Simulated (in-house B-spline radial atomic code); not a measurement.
# Ac⁴⁵⁺: binding energies from hole states

How tightly is each shell of Ac⁴⁵⁺ bound, and how much do the other electrons relax when one leaves?

The numbers are computed with in-house B-spline radial atomic code version 1 (Dirac-Hartree-Fock, average of configuration, Fermi nucleus, basis-set limit), except any that are marked as measured or tabulated.

## (1) The atom as given

| Quantity | Value |
| --- | --- |
| element | actinium (Z = 89) |
| charge | +45 |
| electrons | 44 |
| configuration | [Kr] 4d8 |
| Hamiltonian | Dirac-Coulomb |
| nucleus | Fermi, rms radius 5.670 fm |

The outer shells:

[Kr] 4d8
```
[Kr] core
4d [↑↓][↑↓][↑↓][↑ ][↑ ]
```

The boxes draw the filling by Hund's rule, which heavy ions in jj coupling don't follow; these runs average over all states of the configuration.

Settings, as recorded:

```ini
Z = 89
electrons = 44.0
configuration = [Kr] 4d8
hamiltonian = dirac
method = hf
spin_polarised = False
nucleus = fermi
rms_radius = 5.669742287528599
mass_number = 227
atomic_mass = 227.027750594
speed_of_light = 137.035999084
```

From the earlier run of the reference: total energy -24440.284050 hartree. Levels, eight at most:

| orbital | occupation | energy (eV) | <r> (bohr) |
| --- | --- | --- | --- |
| 3p3/2 | 4 | -6003.48 | 0.1611 |
| 3d3/2 | 4 | -5466.18 | 0.1394 |
| 3d5/2 | 6 | -5309.41 | 0.1444 |
| 4s1/2 | 2 | -3120.41 | 0.3156 |
| 4p1/2 | 2 | -2963.71 | 0.3118 |
| 4p3/2 | 4 | -2726.29 | 0.3377 |
| 4d3/2 | 3.2 | -2484.15 | 0.3267 |
| 4d5/2 | 4.8 | -2436.37 | 0.3341 |

## (2) The 3d3/2 hole

In configurations, a minus sign after the shell means j = l − 1/2 and a plus sign j = l + 1/2; the count of electrons follows.

Changes to the settings of step 1:

```diff
@@ -1,4 +1,4 @@
 Z = 89
-electrons = 44.0
-configuration = [Kr] 4d8
+electrons = 43.0
+configuration = 1s2 2s2 2p6 3s2 3p6 3d-3 3d+6 4s2 4p6 4d8
 hamiltonian = dirac
```

The program writes no log. Results of the run, from its result record (rounded, main fields):

```text
{
  "status": "converged",
  "scf [iteration, energy, orbital gradient]": [
    [1, -24105.2464638, 11.3],
    [2, -24236.2409291, 1.66],
    [3, -24239.1717098, 0.686],
    [4, -24239.6870905, 0.284],
    [5, -24239.7935215, 0.0499],
    [6, -24239.796496, 0.000388],
    [7, -24239.7964962, 2.35e-05],
    [8, -24239.7964962, 1.44e-07]
  ],
  "energy [hartree]": {"total": -24239.7964962, "kinetic": 29435.5511411, "nuclear": -58556.7769188, "coulomb": 5224.16840131, "exact_exchange": -342.739119775},
  "breit [hartree]": {"gaunt": 36.22247, "retardation": -3.789364, "frequency_dependence": -0.8586708},
  "qed [hartree]": {"self_energy": 29.42504, "uehling": -6.980637, "wichmann_kroll": 0.3573216},
  "recoil [hartree]": 0.03538796,
  "total_with_corrections [hartree]": -24185.3849555,
  "orbitals [hartree, bohr; first row names the columns]": [
    ["name", "occ", "eps", "<r>"],
    ["1s1/2", 2.0, -4034.6462, 0.014332],
    ["2s1/2", 2.0, -818.6783, 0.059393],
    ["2p1/2", 2.0, -790.49323, 0.048353],
    ["2p3/2", 4.0, -671.05858, 0.058124],
    ["3s1/2", 2.0, -266.44208, 0.15268],
    ["3p1/2", 2.0, -253.71892, 0.14371],
    ["3p3/2", 4.0, -225.67628, 0.16031],
    ["3d3/2", 3.0, -206.26911, 0.1411],
    ["3d5/2", 6.0, -200.59581, 0.14346],
    ["4s1/2", 2.0, -117.94056, 0.31298],
    ["4p1/2", 2.0, -112.20108, 0.30899],
    ["4p3/2", 4.0, -103.3082, 0.33437],
    ["4d3/2", 3.2, -94.528504, 0.32028],
    ["4d5/2", 4.8, -92.725196, 0.3298]
  ],
  "sum_r [bohr^k]": {"-1": 658.0519, "1": 8.184075, "2": 2.386154},
  "energy_minus_base [hartree]": 200.487554,
  "energy_minus_base_with_corrections [hartree]": 200.207417
}
```

Run time: 0.56 s. Hardware: 1 thread, shared host.

energy_minus_base is the energy less that of the reference run.

## (3) The 3d5/2 hole

Changes to the settings of step 2:

```diff
@@ -2,3 +2,3 @@
 electrons = 43.0
-configuration = 1s2 2s2 2p6 3s2 3p6 3d-3 3d+6 4s2 4p6 4d8
+configuration = 1s2 2s2 2p6 3s2 3p6 3d-4 3d+5 4s2 4p6 4d8
 hamiltonian = dirac
```

From the record:

```text
{
  "status": "converged",
  "scf [iteration, energy, orbital gradient]": [
    [1, -24112.0683268, 11.1],
    [2, -24242.1355522, 1.43],
    [3, -24244.9546848, 0.597],
    [4, -24245.4529629, 0.251],
    [5, -24245.5590448, 0.0407],
    [6, -24245.5615296, 0.000512],
    [7, -24245.5615299, 1.14e-05],
    [8, -24245.5615299, 3.13e-07]
  ],
  "energy [hartree]": {"total": -24245.5615299, "kinetic": 29453.0651698, "nuclear": -58584.1008957, "coulomb": 5228.44981385, "exact_exchange": -342.975617897},
  "breit [hartree]": {"gaunt": 36.31579, "retardation": -3.790337, "frequency_dependence": -0.8544022},
  "qed [hartree]": {"self_energy": 29.41017, "uehling": -6.980348, "wichmann_kroll": 0.3573075},
  "recoil [hartree]": 0.03537184,
  "total_with_corrections [hartree]": -24191.0679738,
  "orbitals [hartree, bohr; first row names the columns]": [
    ["name", "occ", "eps", "<r>"],
    ["1s1/2", 2.0, -4034.3339, 0.014333],
    ["2s1/2", 2.0, -818.44214, 0.059398],
    ["2p1/2", 2.0, -790.4648, 0.048376],
    ["2p3/2", 4.0, -670.66836, 0.058118],
    ["3s1/2", 2.0, -266.36792, 0.1527],
    ["3p1/2", 2.0, -254.05917, 0.14368],
    ["3p3/2", 4.0, -225.4298, 0.16039],
    ["3d3/2", 4.0, -206.35603, 0.13854],
    ["3d5/2", 5.0, -200.41778, 0.14136],
    ["4s1/2", 2.0, -117.92382, 0.31302],
    ["4p1/2", 2.0, -112.21672, 0.30897],
    ["4p3/2", 4.0, -103.27749, 0.33446],
    ["4d3/2", 3.2, -94.513343, 0.32259],
    ["4d5/2", 4.8, -92.710853, 0.33224]
  ],
  "sum_r [bohr^k]": {"-1": 658.3589, "1": 8.180878, "2": 2.38565},
  "energy_minus_base [hartree]": 194.72252,
  "energy_minus_base_with_corrections [hartree]": 194.524399
}
```

It took 0.57 s on 1 thread, shared host.

## (4) The 4s hole

Changes to the settings of step 3:

```diff
@@ -2,3 +2,3 @@
 electrons = 43.0
-configuration = 1s2 2s2 2p6 3s2 3p6 3d-4 3d+5 4s2 4p6 4d8
+configuration = 1s2 2s2 2p6 3s2 3p6 3d10 4s1 4p6 4d8
 hamiltonian = dirac
```

From the record:

```text
{
  "status": "converged",
  "scf [iteration, energy, orbital gradient]": [
    [1, -24193.8112667, 11.2],
    [2, -24321.8630194, 1.5],
    [3, -24325.0107968, 0.626],
    [4, -24325.5556903, 0.259],
    [5, -24325.6663609, 0.0453],
    [6, -24325.6696209, 0.000549],
    [7, -24325.6696213, 8.99e-06],
    [8, -24325.6696213, 1.14e-07]
  ],
  "energy [hartree]": {"total": -24325.6696214, "kinetic": 29497.0273442, "nuclear": -58782.1790056, "coulomb": 5306.46262671, "exact_exchange": -346.98058667},
  "breit [hartree]": {"gaunt": 36.41683, "retardation": -3.806917, "frequency_dependence": -0.8580838},
  "qed [hartree]": {"self_energy": 29.26856, "uehling": -6.945337, "wichmann_kroll": 0.3555986},
  "recoil [hartree]": 0.03523108,
  "total_with_corrections [hartree]": -24271.2037314,
  "orbitals [hartree, bohr; first row names the columns]": [
    ["name", "occ", "eps", "<r>"],
    ["1s1/2", 2.0, -4031.475, 0.014332],
    ["2s1/2", 2.0, -815.35198, 0.059422],
    ["2p1/2", 2.0, -787.3424, 0.048382],
    ["2p3/2", 4.0, -667.7211, 0.058152],
    ["3s1/2", 2.0, -264.43089, 0.15327],
    ["3p1/2", 2.0, -251.98456, 0.14415],
    ["3p3/2", 4.0, -223.79203, 0.16091],
    ["3d3/2", 4.0, -204.13355, 0.13922],
    ["3d5/2", 6.0, -198.3557, 0.14422],
    ["4s1/2", 1.0, -117.40377, 0.31418],
    ["4p1/2", 2.0, -111.34023, 0.31055],
    ["4p3/2", 4.0, -102.52467, 0.33626],
    ["4d3/2", 3.2, -93.833769, 0.32467],
    ["4d5/2", 4.8, -92.051242, 0.332]
  ],
  "sum_r [bohr^k]": {"-1": 660.5839, "1": 8.050457, "2": 2.323576},
  "energy_minus_base [hartree]": 114.614429,
  "energy_minus_base_with_corrections [hartree]": 114.388641
}
```

Wall time 0.65 s (1 thread, shared host).

Radial density 4πr²n(r) and radial functions P(r) = rR(r):

| r (bohr) | 4πr²n | 4s1/2 | 4d5/2 |
| --- | --- | --- | --- |
| 0.00116 | 23.30 | 0.3143 | 0.0000 |
| 0.00167 | 37.14 | 0.3919 | 0.0001 |
| 0.00240 | 56.70 | 0.4747 | 0.0004 |
| 0.00346 | 81.98 | 0.5519 | 0.0011 |
| 0.00498 | 109.1 | 0.5985 | 0.0032 |
| 0.00716 | 129.9 | 0.5759 | 0.0086 |
| 0.0103 | 134.8 | 0.4315 | 0.0228 |
| 0.0148 | 124.4 | 0.1197 | 0.0580 |
| 0.0214 | 121.0 | -0.3539 | 0.1413 |
| 0.0308 | 147.3 | -0.8045 | 0.3138 |
| 0.0443 | 170.5 | -0.8636 | 0.6181 |
| 0.0638 | 147.0 | -0.1739 | 1.0214 |
| 0.0918 | 141.9 | 0.9603 | 1.2617 |
| 0.132 | 153.2 | 1.2166 | 0.8332 |
| 0.190 | 83.92 | -0.3253 | -0.4983 |
| 0.274 | 66.30 | -2.0243 | -1.8237 |
| 0.394 | 45.77 | -1.6840 | -1.7379 |
| 0.568 | 5.835 | -0.4762 | -0.6726 |
| 0.818 | 0.07959 | -0.0376 | -0.0866 |
| 1.18 | 4.928e-05 | -0.0005 | -0.0024 |

On the record's full grid the radial density has clear maxima near r = 0.010, 0.044, 0.11 bohr.

## (5) The 4p1/2 hole

Changes to the settings of step 4:

```diff
@@ -2,3 +2,3 @@
 electrons = 43.0
-configuration = 1s2 2s2 2p6 3s2 3p6 3d10 4s1 4p6 4d8
+configuration = 1s2 2s2 2p6 3s2 3p6 3d10 4s2 4p-1 4p+4 4d8
 hamiltonian = dirac
```

From the record:

```text
{
  "status": "converged",
  "scf [iteration, energy, orbital gradient]": [
    [1, -24199.3668126, 11.1],
    [2, -24327.6486989, 1.5],
    [3, -24330.7772168, 0.626],
    [4, -24331.3195692, 0.26],
    [5, -24331.4298961, 0.045],
    [6, -24331.4331308, 0.000532],
    [7, -24331.4331312, 7.35e-06],
    [8, -24331.4331312, 1.36e-07]
  ],
  "energy [hartree]": {"total": -24331.4331312, "kinetic": 29505.1785675, "nuclear": -58793.4824091, "coulomb": 5304.36780406, "exact_exchange": -347.497093697},
  "breit [hartree]": {"gaunt": 36.33495, "retardation": -3.798019, "frequency_dependence": -0.8599354},
  "qed [hartree]": {"self_energy": 29.38599, "uehling": -6.972552, "wichmann_kroll": 0.3568572},
  "recoil [hartree]": 0.03545026,
  "total_with_corrections [hartree]": -24276.9503818,
  "orbitals [hartree, bohr; first row names the columns]": [
    ["name", "occ", "eps", "<r>"],
    ["1s1/2", 2.0, -4031.705, 0.014332],
    ["2s1/2", 2.0, -815.50454, 0.059411],
    ["2p1/2", 2.0, -787.37002, 0.048388],
    ["2p3/2", 4.0, -667.83212, 0.058148],
    ["3s1/2", 2.0, -264.56265, 0.1531],
    ["3p1/2", 2.0, -251.92509, 0.14431],
    ["3p3/2", 4.0, -223.85422, 0.1609],
    ["3d3/2", 4.0, -204.15141, 0.1392],
    ["3d5/2", 6.0, -198.40549, 0.14421],
    ["4s1/2", 2.0, -117.09832, 0.31443],
    ["4p1/2", 1.0, -111.67375, 0.31026],
    ["4p3/2", 4.0, -102.70297, 0.33604],
    ["4d3/2", 3.2, -93.682672, 0.3248],
    ["4d5/2", 4.8, -92.120209, 0.3319]
  ],
  "sum_r [bohr^k]": {"-1": 660.7114, "1": 8.053069, "2": 2.324624},
  "energy_minus_base [hartree]": 108.850919,
  "energy_minus_base_with_corrections [hartree]": 108.641991
}
```

It took 0.57 s on 1 thread, shared host.

## (6) The 4p3/2 hole

Changes to the settings of step 5:

```diff
@@ -2,3 +2,3 @@
 electrons = 43.0
-configuration = 1s2 2s2 2p6 3s2 3p6 3d10 4s2 4p-1 4p+4 4d8
+configuration = 1s2 2s2 2p6 3s2 3p6 3d10 4s2 4p-2 4p+3 4d8
 hamiltonian = dirac
```

From the record:

```text
{
  "status": "converged",
  "scf [iteration, energy, orbital gradient]": [
    [1, -24208.4867628, 11.2],
    [2, -24336.340813, 1.51],
    [3, -24339.4878577, 0.627],
    [4, -24340.0327208, 0.259],
    [5, -24340.1432568, 0.0454],
    [6, -24340.1465367, 0.000599],
    [7, -24340.1465371, 8.29e-06],
    [8, -24340.1465371, 8.52e-08]
  ],
  "energy [hartree]": {"total": -24340.1465371, "kinetic": 29537.5270357, "nuclear": -58842.1301605, "coulomb": 5312.37756002, "exact_exchange": -347.920972366},
  "breit [hartree]": {"gaunt": 36.41474, "retardation": -3.797935, "frequency_dependence": -0.8437929},
  "qed [hartree]": {"self_energy": 29.38489, "uehling": -6.977438, "wichmann_kroll": 0.3571456},
  "recoil [hartree]": 0.03533096,
  "total_with_corrections [hartree]": -24285.5735901,
  "orbitals [hartree, bohr; first row names the columns]": [
    ["name", "occ", "eps", "<r>"],
    ["1s1/2", 2.0, -4031.2841, 0.014332],
    ["2s1/2", 2.0, -815.25091, 0.059415],
    ["2p1/2", 2.0, -787.20437, 0.048382],
    ["2p3/2", 4.0, -667.54105, 0.058157],
    ["3s1/2", 2.0, -264.36007, 0.15314],
    ["3p1/2", 2.0, -251.85158, 0.14416],
    ["3p3/2", 4.0, -223.6071, 0.16113],
    ["3d3/2", 4.0, -203.98313, 0.13923],
    ["3d5/2", 6.0, -198.19144, 0.14424],
    ["4s1/2", 2.0, -117.00817, 0.31445],
    ["4p1/2", 2.0, -111.4273, 0.31059],
    ["4p3/2", 3.0, -102.65705, 0.336],
    ["4d3/2", 3.2, -93.7881, 0.32482],
    ["4d5/2", 4.8, -91.906268, 0.33216]
  ],
  "sum_r [bohr^k]": {"-1": 661.2581, "1": 8.03025, "2": 2.308034},
  "energy_minus_base [hartree]": 100.137513,
  "energy_minus_base_with_corrections [hartree]": 100.018782
}
```

Run time: 0.57 s. Hardware: 1 thread, shared host.

## (7) The 4d hole

Changes to the settings of step 6:

```diff
@@ -2,3 +2,3 @@
 electrons = 43.0
-configuration = 1s2 2s2 2p6 3s2 3p6 3d10 4s2 4p-2 4p+3 4d8
+configuration = 1s2 2s2 2p6 3s2 3p6 3d10 4s2 4p6 4d7
 hamiltonian = dirac
```

From the record:

```text
{
  "status": "converged",
  "scf [iteration, energy, orbital gradient]": [
    [1, -24217.6086779, 11.0],
    [2, -24346.3770735, 1.5],
    [3, -24349.4533021, 0.627],
    [4, -24349.9896887, 0.261],
    [5, -24350.099543, 0.0447],
    [6, -24350.1026904, 0.000451],
    [7, -24350.1026907, 9.94e-06],
    [8, -24350.1026907, 1.07e-07]
  ],
  "energy [hartree]": {"total": -24350.1026907, "kinetic": 29550.6953559, "nuclear": -58862.7159114, "coulomb": 5311.20033982, "exact_exchange": -349.282475059},
  "breit [hartree]": {"gaunt": 36.47792, "retardation": -3.810293, "frequency_dependence": -0.8557999},
  "qed [hartree]": {"self_energy": 29.40326, "uehling": -6.977501, "wichmann_kroll": 0.3571617},
  "recoil [hartree]": 0.03538505,
  "total_with_corrections [hartree]": -24295.4725547,
  "orbitals [hartree, bohr; first row names the columns]": [
    ["name", "occ", "eps", "<r>"],
    ["1s1/2", 2.0, -4031.1314, 0.014332],
    ["2s1/2", 2.0, -815.31391, 0.059417],
    ["2p1/2", 2.0, -787.21167, 0.048385],
    ["2p3/2", 4.0, -667.62033, 0.058153],
    ["3s1/2", 2.0, -264.44743, 0.15311],
    ["3p1/2", 2.0, -251.91411, 0.14414],
    ["3p3/2", 4.0, -223.7208, 0.16092],
    ["3d3/2", 4.0, -204.03649, 0.13922],
    ["3d5/2", 6.0, -198.25878, 0.14422],
    ["4s1/2", 2.0, -117.19791, 0.31442],
    ["4p1/2", 2.0, -111.42047, 0.31058],
    ["4p3/2", 4.0, -102.61009, 0.33616],
    ["4d3/2", 2.8, -93.838971, 0.32474],
    ["4d5/2", 4.2, -92.061541, 0.33204]
  ],
  "sum_r [bohr^k]": {"-1": 661.4894, "1": 8.035796, "2": 2.311019},
  "energy_minus_base [hartree]": 90.1813591,
  "energy_minus_base_with_corrections [hartree]": 90.1198178
}
```

It took 0.55 s on 1 thread, shared host.

## (8) What the holes cost

| hole | ΔSCF (eV) | with Breit, QED, recoil (eV) | −ε of the parent (eV) | −ε less ΔSCF (eV) |
| --- | --- | --- | --- | --- |
| 3d3/2 | 5455.54 | 5447.92 | 5466.18 | 10.64 |
| 3d5/2 | 5298.67 | 5293.28 | 5309.41 | 10.74 |
| 4s | 3118.82 | 3112.67 | 3120.41 | 1.60 |
| 4p1/2 | 2961.98 | 2956.30 | 2963.71 | 1.73 |
| 4p3/2 | 2724.88 | 2721.65 | 2726.29 | 1.41 |
| 4d | 2453.96 | 2452.29 | - | - |

Relaxation of the remaining electrons brings each binding energy under −ε, by 10.6 eV for 3d3/2 and 1.41 eV for 4p3/2. The spin-orbit splitting of the 3d hole is 154.64 eV with those corrections. Two partly filled shells share a symmetry and can mix in the average, which may lower the energy, in these hole states: 3d3/2; 3d5/2. A dash stands where an open shell is averaged over j, so that no single parent level belongs to the hole. Values are for the free ion, measured from the vacuum level.
